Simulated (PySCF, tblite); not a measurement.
**C6H4FSe−: geometry, infrared bands and NMR shifts**

Wanted: the infrared bands and NMR shifts of C6H4FSe− (`Fc1cccc([Se-])c1`), by calculation.

Programs: tblite 0.8.0 and PySCF 2.14.0, with density-fitted response routines of our own. Each step states its level of theory. These are calculated values for one molecule in the gas phase, unless marked as measured. Atoms are numbered from 0 throughout.

## (1) The molecule as given

12 atoms, charge -1, multiplicity 1; geometry from: force field or distance geometry start.

Bonds of the start (Å): F0–C1 1.32, C1–C2 1.38, C2–C3 1.37, C3–C4 1.37, C4–C5 1.38, C5–Se6 2.09, C5–C7 1.39, C7–C1 1.39, C2–H8 1.09, C3–H9 1.09, C4–H10 1.08, C7–H11 1.08.

## (2) Geometry optimisation with GFN2-xTB

Job settings and geometry (Å):

```
{"job": {"kind": "relax", "xc": "GFN2-xTB", "basis": "xTB"}, "charge": -1, "multiplicity": 1}
F     -0.866100     2.617200    -0.129800
C     -0.526800     1.342200    -0.076600
C     -1.396600     0.269900    -0.015700
C     -0.981600    -1.031500     0.036100
C      0.350600    -1.349400     0.070700
C      1.237800    -0.288300     0.013000
Se     3.280100    -0.740800     0.039800
C      0.831100     1.038000    -0.044100
H     -2.465700     0.459700    -0.030100
H     -1.732300    -1.821300     0.083800
H      0.744400    -2.357700     0.110700
H      1.526300     1.861400    -0.084000
```

Started as:

```bash
> OMP_NUM_THREADS=1 python probes_run.py task.json out
```

One launch serves the whole session: the jobs run in the order shown.

Standard output:

```text
step      E/eV     max force
  0    -626.51312    2.817
  1    -626.73797    1.931
  2    -626.89598    1.027
  3    -626.94328    0.813
  4    -626.95988    0.457
  5    -626.97282    0.320
  6    -626.97617    0.162
  7    -626.97894    0.155
  8    -626.98045    0.166
  9    -626.98258    0.160
 10    -626.98325    0.074
 11    -626.98341    0.022
 12    -626.98346    0.026
 13    -626.98352    0.026
 14    -626.98357    0.016
 15    -626.98358    0.007
```

Step by step:

```
step  energy from step 0 (eV)  largest force (eV/Å)
   0                   0.0000                2.8166
   1                  -0.2249                1.9307
   2                  -0.3829                1.0273
   3                  -0.4302                0.8128
   4                  -0.4468                0.4572
   5                  -0.4597                0.3200
   6                  -0.4631                0.1616
   7                  -0.4658                0.1549
   8                  -0.4673                0.1658
   9                  -0.4695                0.1597
  10                  -0.4701                0.0741
  11                  -0.4703                0.0222
  12                  -0.4703                0.0263
  13                  -0.4704                0.0260
  14                  -0.4705                0.0157
  15                  -0.4705                0.0071
```

Close pairs (by a distance rule), those that changed most:

```
  bond  before (Å)  after (Å)  change (Å)
C5–Se6       2.092      1.871      -0.221
 F0–C1       1.320      1.371      +0.051
 C2–C3       1.367      1.388      +0.021
 C1–C7       1.392      1.375      -0.017
 C4–C5       1.384      1.395      +0.010
 C3–C4       1.370      1.378      +0.008
 C3–H9       1.091      1.083      -0.008
 C2–H8       1.086      1.080      -0.006
```

The next job starts from the end point, and lists it.

## (3) Vibrational analysis with GFN2-xTB

Job settings and geometry (Å):

```
{"job": {"kind": "ir", "xc": "GFN2-xTB", "basis": "xTB"}, "charge": -1, "multiplicity": 1}
F     -0.915670     2.576788    -0.128738
C     -0.480780     1.278196    -0.064669
C     -1.431335     0.274634    -0.019602
C     -0.980387    -1.036213     0.045071
C      0.368467    -1.317418     0.061652
C      1.313327    -0.292470     0.015566
Se     3.142984    -0.685318     0.038193
C      0.870876     1.028115    -0.048537
H     -2.483568     0.518001    -0.034384
H     -1.699726    -1.845004     0.082183
H      0.715512    -2.339242     0.111470
H      1.581499     1.839245    -0.084231
```

Standard output:

```text
mode    cm-1     km/mol
  1     148.8      4.48
  2     192.6      2.34
  3     220.9      1.42
  4     301.4      0.43
  5     396.4      2.87
  6     400.0      0.09
  7     480.1      8.37
  8     524.2      0.61
  9     631.8      1.20
 10     639.2      7.41
 11     769.8     40.17
 12     833.3    150.11
 13     846.6      3.26
 14     869.5      1.81
 15     913.6      0.06
 16     979.4     20.41
 17    1075.4     78.78
 18    1112.5      1.39
 19    1175.5     28.74
 20    1186.3     49.71
 21    1248.0     10.87
 22    1334.3      2.72
 23    1421.0      8.72
 24    1443.6    101.91
 25    1557.1     84.76
 26    1587.2    316.03
 27    3037.5     81.03
 28    3078.4     84.38
 29    3084.7     28.66
 30    3102.6     12.32
```

Which atoms move in the most intense modes:

```
cm⁻¹  km/mol                                atoms
 833   150.1   C5 29 %, F0 23 %, C4 13 %, C7 11 %
1075    78.8  H11 40 %, C5 22 %, C4 12 %, H9 10 %
1186    49.7           C1 27 %, H9 21 %, H10 19 %
1444   101.9   C3 19 %, C7 15 %, C1 14 %, H9 13 %
1557    84.8   C2 33 %, C5 17 %, C3 15 %, C7 13 %
1587   316.0   C1 29 %, C4 21 %, C3 21 %, C7 15 %
3038    81.0                              H9 89 %
3078    84.4                    H8 80 %, H10 12 %
```

## (4) Nuclear shieldings: PBE0/pcSseg-1

Same as in step 3 but for these lines:

```diff
@@ -1,2 +1,2 @@
-{"job": {"kind": "ir", "xc": "GFN2-xTB", "basis": "xTB"}, "charge": -1, "multiplicity": 1}
+{"job": {"kind": "nmr", "xc": "PBE0", "basis": "pcSseg-1"}, "charge": -1, "multiplicity": 1}
 F     -0.915670     2.576788    -0.128738
```

Method: GIAO PBE0/pcSseg-1 NMR shielding, non-relativistic, gas phase.

Standard output:

```text
coarse grid: 53600 points
cycle   1  E = -2731.4589322263  dE =  3.419e-01  |g| = 8.028e-01  |ddm| = 3.763e+00
cycle   2  E = -2731.4405434650  dE =  1.839e-02  |g| = 7.044e-01  |ddm| = 2.008e+00
cycle   3  E = -2731.5289581493  dE = -8.841e-02  |g| = 2.948e-01  |ddm| = 1.198e+00
cycle   4  E = -2731.5478779174  dE = -1.892e-02  |g| = 7.107e-02  |ddm| = 3.202e-01
cycle   5  E = -2731.5490251195  dE = -1.147e-03  |g| = 2.750e-02  |ddm| = 9.142e-02
cycle   6  E = -2731.5491875025  dE = -1.624e-04  |g| = 6.685e-03  |ddm| = 3.413e-02
cycle   7  E = -2731.5491978248  dE = -1.032e-05  |g| = 2.145e-03  |ddm| = 9.600e-03
cycle   8  E = -2731.5491990931  dE = -1.268e-06  |g| = 6.381e-04  |ddm| = 3.610e-03
final grid: 113416 points
cycle   9  E = -2731.5491681626  dE =  6.092e-08  |g| = 8.661e-04  |ddm| = 2.174e-03
cycle  10  E = -2731.5491679118  dE =  2.509e-07  |g| = 1.309e-03  |ddm| = 2.299e-03
cycle  11  E = -2731.5491683185  dE = -4.067e-07  |g| = 1.544e-04  |ddm| = 1.476e-03
cycle  12  E = -2731.5491683241  dE = -5.651e-09  |g| = 2.323e-05  |ddm| = 1.781e-04
cycle  13  E = -2731.5491683242  dE = -1.100e-10  |g| = 4.252e-06  |ddm| = 2.570e-05
converged SCF energy = -2731.5491683242

GIAO shielding tensors (ppm)
atom      isotropic    diamagn.    paramagn.     s11        s22        s33       span
  0 F      306.274     479.512    -173.238    246.585    334.439    337.798     91.214
  1 C       16.487     253.487    -237.000    -66.153     40.610     75.004    141.157
  2 C       86.038     254.497    -168.459      9.821     84.490    163.803    153.982
  3 C       60.059     255.024    -194.965    -46.161     60.275    166.064    212.225
  4 C       50.966     248.295    -197.330    -50.265     64.028    139.134    189.399
  5 C        0.147     254.760    -254.612   -104.273    -57.454    162.169    266.442
  6 Se    1424.973    3001.357   -1576.383   1051.765   1177.571   2045.584    993.819
  7 C       62.849     249.203    -186.354    -15.774     73.215    131.105    146.879
  8 H       26.137      31.274      -5.137     23.535     26.885     27.990      4.456
  9 H       25.549      31.427      -5.878     22.645     26.138     27.864      5.219
 10 H       24.181      31.416      -7.235     20.102     22.605     29.835      9.733
 11 H       24.134      30.824      -6.691     19.884     22.502     30.015     10.131
```

Run time: 29 s. Hardware: 1 thread of Arm Neoverse V2, shared host; peak memory 0.84 GiB.

Shifts follow as δ = σ(reference) − σ, with reference shieldings (ppm) from runs at the same level and on the same kind of geometry: 1H TMS 31.72, 13C TMS 186.9, 19F CFCl3 170.9, 77Se Me2Se 1758. The references are single molecules in the gas phase, so shifts against H2O, NH3, PH3, H3PO4 or CFCl3 are not on the usual liquid scales and can be off by tens of ppm.

```csv
atoms,environment,σ (ppm),δ (ppm)
C5,substituted aromatic carbon,0.1,186.8
C1,aromatic carbon bearing fluorine,16.5,170.4
C4,aromatic CH,51.0,136.0
C3,aromatic CH,60.1,126.9
C7,aromatic CH,62.8,124.1
C2,aromatic CH,86.0,100.9
H11,hydrogen on an aromatic CH,24.13,7.58
H10,hydrogen on an aromatic CH,24.18,7.54
H9,hydrogen on an aromatic CH,25.55,6.17
H8,hydrogen on an aromatic CH,26.14,5.58
F0,aryl fluorine,306.3,-135.3
Se6,selenium bonded to C,1425,333
```

The run also stored atomic charges by several schemes (e):

```
atoms  Mulliken    IAO  Hirshfeld  ESP fit
   F0     -0.33  -0.31      -0.13    -0.24
   C1      0.30   0.27       0.06     0.19
   C2     -0.20  -0.27      -0.13    -0.29
   C3     -0.10  -0.16      -0.08    -0.33
   C4      0.01  -0.19      -0.10     0.16
   C5     -0.27  -0.09      -0.05    -0.26
  Se6     -0.56  -0.59      -0.56    -0.65
   C7     -0.06  -0.22      -0.11     0.04
```

Mayer bond orders: F0–C1 0.83, C1–C2 1.41, C2–C3 1.36, C3–C4 1.46, C4–C5 1.33, C5–Se6 1.12, C5–C7 1.29, C7–C1 1.44.

Ring of atoms C1, C2, C3, C4, C5, C7: NICS(0) -6.7, NICS(1) -8.3, NICS(1)zz -18.3 ppm (means of both faces).

## (5) Results

| quantity | value |
| --- | --- |
| strongest single infrared mode (GFN2-xTB) | 1587 cm⁻¹, 316 km/mol |
| zero-point energy (GFN2-xTB) | 49.5 kcal/mol |
| 13C shifts against TMS (PBE0/pcSseg-1) | 186.8, 170.4, 136.0, 126.9, 124.1, 100.9 ppm |
| 1H shifts against TMS (PBE0/pcSseg-1) | 7.58, 7.54, 6.17, 5.58 ppm |
| 19F shifts against CFCl3 (PBE0/pcSseg-1) | -135.3 ppm |
| 77Se shifts against Me2Se (PBE0/pcSseg-1) | 333 ppm |

In words: Over 15 steps the energy fell by 0.470 eV; of the close pairs, C5–Se6 changed most, 2.092 to 1.871 Å. No mode is imaginary among the 30: a minimum at this level. The strongest single mode, at 1587 cm⁻¹, is spread over several atoms, C1, C4, C3, C7 among them. GFN2-xTB is a fitted tight-binding method: band positions and strengths are rough. Its intensities can rank the bands wrongly. At PBE0/pcSseg-1: The largest span, 994 ppm, is at Se6, where the paramagnetic term is -1576 ppm. NICS(1)zz of -18 ppm above the planar ring from C1 marks a diatropic (aromatic) ring current. Spin-orbit coupling is left out, which matters for shieldings and couplings at and beside the heavy atoms.
